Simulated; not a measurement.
# SnTe3: a closer look at a trial structure

Aim: for this structure of SnTe3, repeat the electronic structure at other levels of theory and fit an equation of state.

Computed with an electronic-structure code (DFT PBE, scalar-relativistic, plane waves, PAW, unless a step names another level, unless a step's input says otherwise).

3 further runs of the same task are left out: 1 that didn't finish, 2 set aside as unsound or not needed. Runs told in other sessions of the task aren't counted.

## (1) Starting point

Symmetry: P-62m, No. 189, hexagonal system. The conventional cell has a = 6.041 Å, b = 6.041 Å, c = 4.302 Å, α = 90.00°, β = 90.00°, γ = 120.00°. Sn (site symmetry -62m) is surrounded by 6 Te at 3.25 Å. Te (site symmetry m2m) has 4 Te at 3.19 Å and 2 Sn at 3.25 Å in its first shell of neighbours.

As a file:

```
Sn Te
1.0
     6.04108    0.00000    0.00000
    -3.02054    5.23173    0.00000
     0.00000    0.00000    4.30218
Sn Te
1 3
Direct
  0.00000 0.00000 0.50000
  0.59765 0.00000 0.00000
  0.00000 0.59765 0.00000
  0.40235 0.40235 0.00000
```

The cell was relaxed beforehand at this level, from a generated guess; it is a trial structure. At a tolerance of 0.05 Å it has space group P-62m (No. 189); it has 33.99 Å³/atom, an uncorrected energy of +0.05 eV/atom over the elements and, on its mesh, gap none (metal).

## (2) The same geometry with r2SCAN

input.yaml reads:

```yaml
crystal:
  lattice:
    - [6.0410829792, 0.0, 0.0]
    - [-3.0205414896, 5.2317313264, 0.0]
    - [0.0, 0.0, 4.3021773323]
  atoms:
    - { symbol: Sn, position: [0.0, 0.0, 0.5] }
    - { symbol: Te, position: [0.5976468049, 0.0, 0.0] }
    - { symbol: Te, position: [0.0, 0.5976468049, 0.0] }
    - { symbol: Te, position: [0.4023531951, 0.4023531951, 0.0] }
basis:
  ecutwfc: 500
kpoints:
  mp_grid: { grid: [12, 12, 10] }
  band_path:
    path:
      - [[0.0, 0.0, 0.0], [0.5, 0.0, 0.0], [0.33333333, 0.33333333, 0.0], [0.0, 0.0, 0.0], [0.0, 0.0, 0.5], [0.5, 0.0, 0.5], [0.33333333, 0.33333333, 0.5], [0.0, 0.0, 0.5]]
      - [[0.5, 0.0, 0.5], [0.5, 0.0, 0.0]]
      - [[0.33333333, 0.33333333, 0.5], [0.33333333, 0.33333333, 0.0]]
    npoints: 14
hamiltonian:
  xc: r2scan
scf:
  occupations: { method: gaussian, width: 0.1 }
  n_extra_bands: 10
output:
  forces: true
  stress: true
  eigenvalues: true
  populations: true
  dos: { projected: true, de: 0.02, nscf_kmesh: { grid: [15, 15, 12] } }
  bader: true
  write_density: true
  write_potential: true
  elf: true
  volumetric_format: npy
```

The run is started by

```sh
$ dft run input.yaml --threads 1 --pin off --max-ram 2560MiB --backend cpu --events-out ev --progress --plain --runs-dir out
```

What it wrote:

```text
Warning: RAYON_NUM_THREADS=1 ignored (pool sized by the plan → 1); use --threads N
scf.n_extra_bands = 10 over 31 filled bands (N_el = 62.0): the run solves 41 bands
Engine: dft, x86_64-unknown-linux-gnu
Pseudopotentials: kind: paw
Pseudopotential: Sn, paw, valence charge 14, recommended cutoff 500 eV (meta_gga), Sn.paw
Pseudopotential: Te, paw, valence charge 16, recommended cutoff 500 eV (meta_gga), Te.paw
Functional definition: r2SCAN
  parameter k0 = 0.174
  parameter k1 = 0.065
  parameter a1 = 4.9479
  exchange = r2scan_x(k0 = k0, k1 = k1, a1 = a1)
  correlation = r2scan_c
Crystal: 4 atoms, lattice volume = 135.972 Å³
Basis set: ecut = 500 eV, 3435 PW (Γ), exchange–correlation on 180×180×128 points (64 copies of the dense FFT grid, shifted against one another)
Bands: 41, of which v1, the nominal top of the filled ones, is band 31 counted from 1 (30 counted from 0)
Symmetry: 12 space group operations
Space group: P-62m (ITA 189), of the structure as read, at distance tolerance 5.1e-5 Å
k-points: 114 of 1440 (time reversal used)
Non-local potential: Sn, projectors of the file, l = 0: 2, l = 1: 2, l = 2: 2, l = 3: 2
Non-local potential: Te, projectors of the file, l = 0: 2, l = 1: 2, l = 2: 2, l = 3: 2
PAW form: soft (Blöchl's): semilocal exchange-correlation on the pseudo side does not see the compensation charge
PAW frozen core: Sn, regenerated for the run's functional (the file was generated under x = pbe(κ = 0.804, μ = 0.2195149727645171), c = pbe(β = 0.06672455060314922))
PAW frozen core: Te, regenerated for the run's functional (the file was generated under x = pbe(κ = 0.804, μ = 0.2195149727645171), c = pbe(β = 0.06672455060314922))
PAW one-centre angular grid: Sn, 590 points (default); XC on 249 of its mesh's 2787 points in the sphere
PAW one-centre angular grid: Te, 590 points (default); XC on 160 Gauss nodes
Initial density: superposition of atomic densities (neutral atoms: chi_scale 0, normalization atom), corrected by the library's trained network
Initial wavefunctions: pseudopotential atomic-orbital guess
Functional: x = r2scan, c = r2scan; τ floored in thin density (d = 2e-4 eV/Å³)
SCF iter   1: F=—  HF=-27022.681268 eV  |F-HF|=—  |Δ(HF+E_count)|=         —  Δρ=4.02e-3  dr2=2.50e-2  dr2_τ=1.52e-3  ethr=1.77e-3  ⟨swp⟩=9.1  Hψ=22724  notcnv=0  defer=87
preconditioner: auto → LDOS  [metal: Δε(μ)=0.013 eV  Ē_g=10.042 eV  σ=0.100 eV  W_gap=0.07  n_scr=26 (ndim 8)  ℏωp=14.9 eV  f_vac=0.047  D(μ)=2.39/eV (n_scr^D=8)  β→1.0]
SCF iter   2: F=—  HF=-27022.704498 eV  |F-HF|=—  |Δ(HF+E_count)|=   2.32e-2  Δρ=1.30e-3  dr2=2.46e-3  dr2_τ=5.99e-5  ethr=4.04e-5  ⟨swp⟩=2.0  Hψ=8001  notcnv=0  defer=536
SCF iter   3: F=—  HF=-27022.704583 eV  |F-HF|=—  |Δ(HF+E_count)|=   8.55e-5  Δρ=5.81e-4  dr2=3.55e-4  dr2_τ=2.79e-6  ethr=3.96e-6  ⟨swp⟩=2.0  Hψ=5972  notcnv=0  defer=536
SCF iter   4: F=—  HF=-27022.704462 eV  |F-HF|=—  |Δ(HF+E_count)|=   1.21e-4  Δρ=1.30e-4  dr2=2.74e-5  dr2_τ=3.31e-7  ethr=5.72e-7  ⟨swp⟩=2.0  Hψ=5915  notcnv=0  defer=536
SCF iter   5: F=—  HF=-27022.704477 eV  |F-HF|=—  |Δ(HF+E_count)|=   1.45e-5  Δρ=4.08e-5  dr2=2.17e-6  dr2_τ=2.07e-8  ethr=4.41e-8  ⟨swp⟩=2.0  Hψ=5396  notcnv=0  defer=536
SCF iter   6: F=—  HF=-27022.704477 eV  |F-HF|=—  |Δ(HF+E_count)|=   3.91e-7  Δρ=8.82e-6  dr2=1.05e-7  dr2_τ=2.60e-9  ethr=3.50e-9  ⟨swp⟩=2.0  Hψ=5983  notcnv=0  defer=536
SCF iter   7: F=-27022.704477 eV  HF=-27022.704477 eV  |F-HF|=8.51e-10  |Δ(HF+E_count)|=  4.58e-10  Δρ=2.43e-6  dr2=9.08e-9  dr2_τ=3.35e-10  ethr=1.61e-10  ⟨swp⟩=15.2  Hψ=34926  notcnv=0
SCF 1 converged in 7 iterations: F = -27022.704477 eV  dr2 = 9.08e-9
NSCF: frozen V_eff on 129 k-points
NSCF: frozen V_eff on 189 k-points
SCF converged after 7 iterations
Free energy (F): -27022.704477 eV
Harris-Foulkes:  -27022.704477 eV  (|F-HF|=8.51e-10)
Internal energy: -27022.692384 eV  (E = F + TS)
E sigma→0 (E₀):  -27022.698431 eV
Entropy (-TS):   -0.012093 eV (-3.023 meV/atom)
Fermi energy:    8.300188 eV
--- Per-component energies (eV) ---
  E_band       = -966.251109
  E_kinetic    = 723.176229
  E_local      = -4932.003390  (includes V_loc(G=0)·N_el)
  E_nonlocal   = -965.035435
  E_hartree    = 3074.938429
  E_xc         = -719.312130
  E_vxc        = -438.126168  (∫ρ·V_xc dr)
  E_paw        = -18214.365961  (= ΣΔE_a)
  E_vpaw       = -1531.316602  (= ΣTr[D̂ρ^β])
  E_aug_tail   = -0.000116  (compensation charges beyond the density's cutoff)
  E_vtau       = 27.177258  (kinetic-family band-sum trace: ∫τ·v_τ [+ j·A + Jᵃ·Aᵃ] dr)
  E_ewald      = -5991.679896
  E_core_change = 1.589886  (= ΣΔE_core)
  E_smearing   = -0.012093  (= −TS)
  E_closure    = -0.000000  (closes the sum)
  Σ components = -27022.704477   (vs F -27022.704477, Δ=0.00e0)
--- Forces (eV/Å), atoms counted from 1 ---
  atom   1  Sn    -0.00000000     0.00000000    -0.00000000
  atom   2  Te     0.00687760     0.00000000     0.00000000
  atom   3  Te    -0.00343880     0.00595618    -0.00000000
  atom   4  Te    -0.00343880    -0.00595618     0.00000000
  max |Σ_I F_I| component: 3.90e-17 eV/Å
--- Stress (GPa, compression-positive) ---
       -0.589272       0.000000       0.000000
        0.000000      -0.589272      -0.000000
        0.000000      -0.000000      -0.623650
  P = ⅓ Tr σ = -0.6007 GPa (-6.007 kbar)
--- Band table (eV; the first three rows and the last of 114) ---
  k-point 0: bands = ["-29.6863", "-29.6863", "-29.6805", "-29.6545", "-29.6545", "-29.6437", "-29.5741", "-29.5562", "-29.5562", "-29.4917", "-29.4917", "-29.4868", "-29.4851", "-29.4642", "-29.4642", "-14.2403", "-14.2403", "-14.2034", "-14.2034", "-14.1969", "-5.2138", "-2.0353", "-2.0353", "1.3717", "2.8481", "3.7406", "3.7406", "5.3201", "8.2562", "8.2562", "8.6546", "10.6281", "10.6281", "11.1540", "11.6132", "11.6132", "12.7545", "15.5243", "15.5243", "15.6136", "15.6136"]
  k-point 1: bands = ["-29.6863", "-29.6863", "-29.6805", "-29.6545", "-29.6545", "-29.6437", "-29.5741", "-29.5563", "-29.5563", "-29.4917", "-29.4917", "-29.4868", "-29.4850", "-29.4641", "-29.4641", "-14.2402", "-14.2402", "-14.2040", "-14.2040", "-14.1957", "-5.1799", "-2.0095", "-2.0095", "1.3292", "2.8690", "3.7916", "3.7916", "5.1191", "7.9367", "7.9367", "8.6376", "10.6407", "10.6407", "11.0989", "11.5141", "11.5141", "13.1549", "14.8331", "15.3683", "15.3683", "16.3083"]
  k-point 2: bands = ["-29.6862", "-29.6862", "-29.6805", "-29.6545", "-29.6545", "-29.6437", "-29.5742", "-29.5563", "-29.5563", "-29.4918", "-29.4918", "-29.4869", "-29.4846", "-29.4637", "-29.4637", "-14.2400", "-14.2400", "-14.2057", "-14.2057", "-14.1923", "-5.0875", "-1.9400", "-1.9400", "1.1858", "2.9249", "3.9358", "3.9358", "4.8044", "7.2585", "7.2585", "8.1349", "10.4572", "10.4572", "11.3231", "11.3231", "11.6378", "13.7937", "13.8806", "15.9442", "15.9442", "17.0691"]
  k-point 113: bands = ["-29.6954", "-29.6954", "-29.6704", "-29.6696", "-29.6364", "-29.6364", "-29.5656", "-29.5656", "-29.5557", "-29.4931", "-29.4893", "-29.4893", "-29.4736", "-29.4736", "-29.4635", "-14.2391", "-14.2391", "-14.2105", "-14.2105", "-14.1835", "-3.5354", "-3.5354", "-2.3659", "1.0317", "4.3300", "4.3646", "4.3646", "4.7971", "4.7971", "7.8873", "9.0212", "9.0212", "9.2351", "10.6315", "10.6315", "11.5262", "14.6611", "14.6611", "14.7485", "14.7485", "16.7204"]
--- Löwdin populations: 4 sites ---
  site symbol       q [e]
     0     Sn     13.7687
     1     Te     16.0189
     2     Te     16.0189
     3     Te     16.0189
  spilling = 0.002815 (of n_electrons = 62.000000)
--- Bader charges: 4 sites ---
  site symbol  charge [e]  shift [e]
     0     Sn      0.7247     0.0000
     1     Te     -0.2416     0.0000
     2     Te     -0.2416     0.0000
     3     Te     -0.2416     0.0000
  estimated error of the sums over rays = 3.3e-4 e
```

It took 2.6 min on 1 thread of Intel Xeon 6975P-C (Granite Rapids), shared host; peak memory 1.3 GiB.

By site:

| atom | Löwdin electrons | Bader charge (e) | Bader volume (Å³) |
| --- | --- | --- | --- |
| Sn1 | 13.77 | +0.72 | 27.2 |
| Te2 | 16.02 | -0.24 | 36.2 |
| Te3 | 16.02 | -0.24 | 36.2 |
| Te4 | 16.02 | -0.24 | 36.2 |

The Löwdin counts miss 0.17 of the 62 electrons, which the atomic orbitals do not span, so they are no charges.

bands.tsv at the labelled points (eV, zero at the Fermi level; the bands nearest the Fermi level):

| point | band 28 | band 29 | band 30 | band 31 | band 32 | band 33 | band 34 | band 35 |
| --- | --- | --- | --- | --- | --- | --- | --- | --- |
| Γ | -2.98 | -0.04 | -0.04 | 0.35 | 2.33 | 2.33 | 2.85 | 3.31 |
| M | -1.78 | -1.70 | -0.46 | -0.45 | -0.08 | -0.03 | 2.68 | 2.91 |
| K | -1.36 | -1.36 | -1.20 | -0.19 | -0.19 | 0.71 | 2.18 | 2.18 |
| Γ | -2.98 | -0.04 | -0.04 | 0.35 | 2.33 | 2.33 | 2.85 | 3.31 |
| A | -3.16 | -2.43 | -2.43 | -2.26 | 1.07 | 1.07 | 3.04 | 3.04 |
| L | -2.36 | -2.26 | -1.18 | -1.14 | -0.20 | 1.88 | 2.11 | 3.21 |
| H | -3.50 | -3.50 | -0.41 | 0.72 | 0.72 | 0.94 | 2.33 | 2.33 |
| A | -3.16 | -2.43 | -2.43 | -2.26 | 1.07 | 1.07 | 3.04 | 3.04 |
| L | -2.36 | -2.26 | -1.18 | -1.14 | -0.20 | 1.88 | 2.11 | 3.21 |
| M | -1.78 | -1.70 | -0.46 | -0.45 | -0.08 | -0.03 | 2.68 | 2.91 |
| H | -3.50 | -3.50 | -0.41 | 0.72 | 0.72 | 0.94 | 2.33 | 2.33 |
| K | -1.36 | -1.36 | -1.20 | -0.19 | -0.19 | 0.71 | 2.18 | 2.18 |

States per cell in windows of 1 eV, from dos.tsv and pdos.tsv (zero at the Fermi level):

```
from  to  total  Sn 5s  Sn 5p  Te 5p
  -7  -6   0.24   0.14   0.00   0.06
  -6  -5   0.88   0.01   0.06   0.79
  -5  -4   2.10   0.06   0.27   1.65
  -4  -3   2.62   0.07   0.42   2.01
  -3  -2   3.07   0.06   0.42   2.44
  -2  -1   2.88   0.09   0.28   2.38
  -1   0   2.47   0.14   0.15   2.07
   0   1   1.97   0.07   0.31   1.42
   1   2   2.12   0.02   0.65   1.26
   2   3   3.09   0.01   1.48   1.28
   3   4   2.34   0.00   1.15   0.95
   4   5   0.57   0.00   0.15   0.21
   5   6   1.69   0.00   0.07   0.13
```

Below -7 eV lie 48 or so more states.

Density in a lattice plane of the grid's cell (edges 6.04 and 4.30 Å, at 0.000 of the third edge), which holds Sn and Te.

Values in e/Å³, 8 rows by 12 columns:
```
 0.09  0.08  0.07  0.06  0.10  0.32  1.41  5.34  2.64  0.53  0.18  0.10
 0.40  0.27  0.12  0.06  0.06  0.14  0.33  0.51  0.44  0.26  0.20  0.28
 4.67  1.83  0.29  0.07  0.03  0.04  0.08  0.12  0.12  0.14  0.32  1.82
16.53  5.45  0.48  0.08  0.02  0.02  0.03  0.05  0.06  0.11  0.49  5.45
 4.67  1.83  0.29  0.07  0.03  0.04  0.08  0.12  0.12  0.14  0.32  1.82
 0.40  0.27  0.12  0.06  0.06  0.14  0.33  0.51  0.44  0.26  0.20  0.28
 0.09  0.08  0.07  0.06  0.10  0.32  1.41  5.34  2.64  0.53  0.18  0.10
 0.05  0.05  0.05  0.06  0.13  0.46  4.48 16.89  8.89  0.75  0.19  0.07
```
Columns run along the first of these edges and rows up along the second, over one cell in 12 and 8 even steps from the bottom left corner. Atoms in the plane (fractional): Sn at (0.00, 0.50), Te at (0.60, 0.00).

ELF in the same plane.

Ten even steps from '0' (0.00) to '9' (0.74):
```
111000014776410025787311
332110013687653357886433
444321002589887789985444
444442101369999999865444
224443200136789876544442
002444210001233322344420
001444310000000011344310
002444210001233322344420
224443200136789876544442
444442101369999999865444
444321002589887789985444
332110013687653357886433
111000014776410025787311
000000014776302113677410
```
Columns run along the first of these edges and rows up along the second, over one cell in 24 and 14 even steps from the bottom left corner. Atoms in the plane (fractional): Sn at (0.00, 0.50), Te at (0.60, 0.00).

Both are smooth fields of the valence electrons: close to the nuclei they are not physical.

Maxima of ELF outside the ion cores: 0.77 beside Te, off the lines to its neighbours, 1.4 Å from Te; 0.58 on the Te–Te line, 1.3 Å from Te.

(Continued in part 2 of 4.)
